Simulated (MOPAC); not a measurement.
# C7H5NS (benzothiazole) at PM6-DH+

What is the vertical ionisation energy of C7H5NS (benzothiazole) at PM6-DH+? 

The results are computed with MOPAC 23.2.5.

15 further runs of the same task are left out: 15 set aside as unsound or not needed.

### Step 1. The system as given

The species is C7H5NS (14 atoms), meant as a singlet with charge 0. SMILES: `c1ccc2scnc2c1`. The shape was relaxed beforehand at PM6-DH+.

Bond lengths: C1–C2 1.408 Å, C2–C3 1.396 Å, C3–C4 1.391 Å, C4–S5 1.745 Å, S5–C6 1.799 Å, C6–N7 1.299 Å, C4–C8 1.422 Å, N7–C8 1.424 Å, C1–C9 1.393 Å, C8–C9 1.403 Å, C1–H10 1.090 Å, C2–H11 1.090 Å, C3–H12 1.089 Å, C6–H13 1.084 Å, C9–H14 1.090 Å. Some angles: C1–C2–C3 121.2°, C2–C1–C9 121.3°, C2–C3–C4 117.8°, C3–C4–S5 129.4°, C3–C4–C8 121.5°, S5–C4–C8 109.1°, C4–S5–C6 90.1°, S5–C6–N7 114.0°, C6–N7–C8 112.1°, C4–C8–N7 114.7°.

### Step 2. The harmonic vibrations at PM6-DH+

File input.mop:

```
PM6-DH+ THERMO(200,600,200) FORCE AUX(PRECISION=6) T=10M THREADS=1
C7H5NS charge 0
c1ccc2scnc2c1
C     -0.138855 1    -1.890297 1    -0.436708 1
C      1.214832 1    -1.565929 1    -0.223053 1
C      1.602823 1    -0.267036 1     0.109137 1
C      0.607681 1     0.698123 1     0.222738 1
S      0.748266 1     2.391821 1     0.618342 1
C     -1.035867 1     2.575443 1     0.474443 1
N     -1.657104 1     1.478314 1     0.163109 1
C     -0.762133 1     0.381283 1     0.009230 1
C     -1.139746 1    -0.928381 1    -0.324491 1
H     -0.404427 1    -2.915873 1    -0.694712 1
H      1.969834 1    -2.346016 1    -0.319611 1
H      2.650280 1    -0.020253 1     0.273416 1
H     -1.492151 1     3.543933 1     0.645096 1
H     -2.189917 1    -1.168774 1    -0.487717 1
```

The run is started by

```console
$ mopac input.mop
```

input.out:

```text
MOPAC v23.2.5
PM6-DH+ CALCULATION RESULTS
[...]
           Empirical Formula: C7 H5 N S  =    14 atoms
      MOLECULAR POINT GROUP   :   Cs
[...]
 DIPOLE           X         Y         Z       TOTAL
 POINT-CHG.     0.321    -0.841     0.000     0.900
 HYBRID         0.933    -0.074    -0.000     0.936
 SUM            1.254    -0.915     0.000     1.552
          GRADIENT NORM =   0.15310
[...]
          ZERO POINT ENERGY      60.266 KCAL/MOL
[...]
 FREQUENCY           163.67         C  1 -- C  2         +16.2% (151.4%)      0.0%
[...]
 FREQUENCY           188.80         C  6 -- C  8         +13.8% (162.2%)      0.0%
[...]
 FREQUENCY          2744.87         C  1 -- H 10         +39.6% ( 63.7%)    100.0%
[...]
 FREQUENCY          2750.17         C  9 -- H 14         +35.2% ( 60.0%)    100.0%
[...]
 FREQUENCY          2754.44         C  3 -- H 12         +42.6% ( 66.0%)    100.0%
[...]
 FREQUENCY          2763.54         C  2 -- H 11         +29.3% ( 54.6%)    100.0%
[...]
   TEMP. (K)   PARTITION FUNCTION   H.O.F.    ENTHALPY  HEAT CAPACITY ENTROPY
                                   KCAL/MOL   CAL/MOLE    CAL/K/MOL  CAL/K/MOL
 298.00  VIB.     0.8906D+01                  2399.7092    20.5295    12.3981
         ROT.     0.4432D+06                   888.2803     2.9808    28.8179
         INT.     0.3947D+07                  3287.9895    23.5103    41.2160
         TRA.     0.1520D+28                  1480.4672     4.9680    40.6144
         TOT.                       50.342    4768.4567    28.4783    81.8304
 200.00  VIB.     0.2707D+01                   831.7722    11.4798     6.1380
         ROT.     0.2437D+06                   596.1613     2.9808    27.6292
[...]
           FORCE CONSTANT IN CARTESIAN COORDINATES (Millidynes/A)
    ATOM   CHEMICAL       X               Y               Z
   NUMBER   SYMBOL  FORCE CONSTANT  FORCE CONSTANT  FORCE CONSTANT
      1       C        9.645562        9.812954        2.228428
      2       C        9.622362        9.745217        2.218863
      3       C        9.767770       10.025159        2.172536
      4       C        9.061917        9.405967        1.710871
      5       S        4.078525        3.935021        0.406202
      6       C        5.848300       11.258552        1.662873
      7       N        8.123492       10.336808        1.083709
      8       C        9.517983       11.270061        2.279169
      9       C        9.651180       10.078507        2.176974
     10       H        1.641784        3.436352        0.366289
[...]
 * JOB ENDED NORMALLY *
[...]
```

Run time: 0.89 s. Hardware: 1 thread of Arm Neoverse N1, shared host.

### Step 3. The doublet cation: a single-point energy at PM6-DH+

Changes to input.mop since step 2:

```diff
@@ -1,4 +1,4 @@
-PM6-DH+ THERMO(200,600,200) FORCE AUX(PRECISION=6) T=10M THREADS=1
-C7H5NS charge 0
-c1ccc2scnc2c1
+PM6-DH+ UHF 1SCF DISP CHARGE=1 DOUBLET AUX(PRECISION=9) THREADS=1
+
+
 C     -0.138855 1    -1.890297 1    -0.436708 1
```

The run is started by

```console
$ mopac input.mop
```

input.out:

```text
MOPAC v23.2.5
PM6-DH+ CALCULATION RESULTS
[...]
           Empirical Formula: C7 H5 N S  =    14 atoms
      MOLECULAR POINT GROUP   :   Cs
[...]
     SCF FIELD WAS ACHIEVED
[...]
                              SUM =        251.19872 KCAL/MOL = FINAL HEAT OF FORMATION
          TOTAL ENERGY            =      -1269.32716 EV
          ELECTRONIC ENERGY       =      -5895.69913 EV
          CORE-CORE REPULSION     =       4626.37197 EV
          COSMO AREA              =        156.60 SQUARE ANGSTROMS
          COSMO VOLUME            =        154.54 CUBIC ANGSTROMS
          IONIZATION POTENTIAL    =         14.359419 EV
          ALPHA SOMO LUMO (EV)    =        -14.359 -5.819
          BETA  SOMO LUMO (EV)    =        -14.531 -8.229
          NO. OF ALPHA ELECTRONS  =         22
          NO. OF BETA  ELECTRONS  =         21
          MOLECULAR WEIGHT        =        135.1832         POINT GROUP:  Cs
[...]
                             CARTESIAN COORDINATES
   1    C       -0.138855000    -1.890297000    -0.436708000
   2    C        1.214832000    -1.565929000    -0.223053000
   3    C        1.602823000    -0.267036000     0.109137000
   4    C        0.607681000     0.698123000     0.222738000
   5    S        0.748266000     2.391821000     0.618342000
   6    C       -1.035867000     2.575443000     0.474443000
   7    N       -1.657104000     1.478314000     0.163109000
   8    C       -0.762133000     0.381283000     0.009230000
   9    C       -1.139746000    -0.928381000    -0.324491000
  10    H       -0.404427000    -2.915873000    -0.694712000
  11    H        1.969834000    -2.346016000    -0.319611000
  12    H        2.650280000    -0.020253000     0.273416000
  13    H       -1.492151000     3.543933000     0.645096000
[...]
              NET ATOMIC CHARGES AND DIPOLE CONTRIBUTIONS
  ATOM NO.   TYPE          CHARGE      No. of ELECS.   s-Pop       p-Pop       d-Pop
    1          C          -0.014976        4.0150     1.12414     2.89083
    2          C          -0.172223        4.1722     1.11734     3.05488
    3          C           0.048389        3.9516     1.11103     2.84058
    4          C          -0.301783        4.3018     1.12257     3.17921
    5          S           0.630973        5.3690     1.90699     3.30120     0.16084
    6          C          -0.129694        4.1297     1.17729     2.95241
    7          N          -0.094256        5.0943     1.69170     3.40256
    8          C           0.072645        3.9274     1.09069     2.83666
    9          C          -0.055359        4.0554     1.12200     2.93335
   10          H           0.189655        0.8103     0.81035
   11          H           0.198665        0.8013     0.80133
   12          H           0.178881        0.8211     0.82112
[...]
 DIPOLE           X         Y         Z       TOTAL
 POINT-CHG.     1.879     0.839     0.385     2.093
 HYBRID         0.804     0.359     0.164     0.895
 SUM            2.683     1.198     0.549     2.989
[...]
                    (S**2)  =    0.849094
[...]
 * JOB ENDED NORMALLY *
[...]
```

It took 0.08 s on 1 thread of Arm Neoverse N1, shared host.

### Step 4. What came out

At PM6-DH+:

| quantity | value |
| --- | --- |
| run 2, PM6-DH+: heat of formation | 50.3 kcal/mol |
| run 2, PM6-DH+: lowest harmonic wavenumber | 164 cm⁻¹ |
| run 2, PM6-DH+: highest harmonic wavenumber | 2764 cm⁻¹ |
| run 2, PM6-DH+: zero-point energy | 252.2 kJ/mol |
| doublet cation: total energy | -46.64691 Eh |
| doublet cation: HOMO energy (over α and β) | -14.36 eV |
| doublet cation: LUMO energy (over α and β) | -8.23 eV |
| doublet cation: dispersion energy | -6.74 kJ/mol |
| doublet cation: heat of formation | 251.2 kcal/mol |
| doublet cation: ⟨S²⟩ | 0.849 |
| vertical ionisation energy (to the doublet cation) | 8.710 eV |

**Reading.** Removing an electron at fixed nuclei costs 8.71 eV (201 kcal/mol). All 36 modes (run 2, PM6-DH+) are real, so the shape is a minimum at this level.
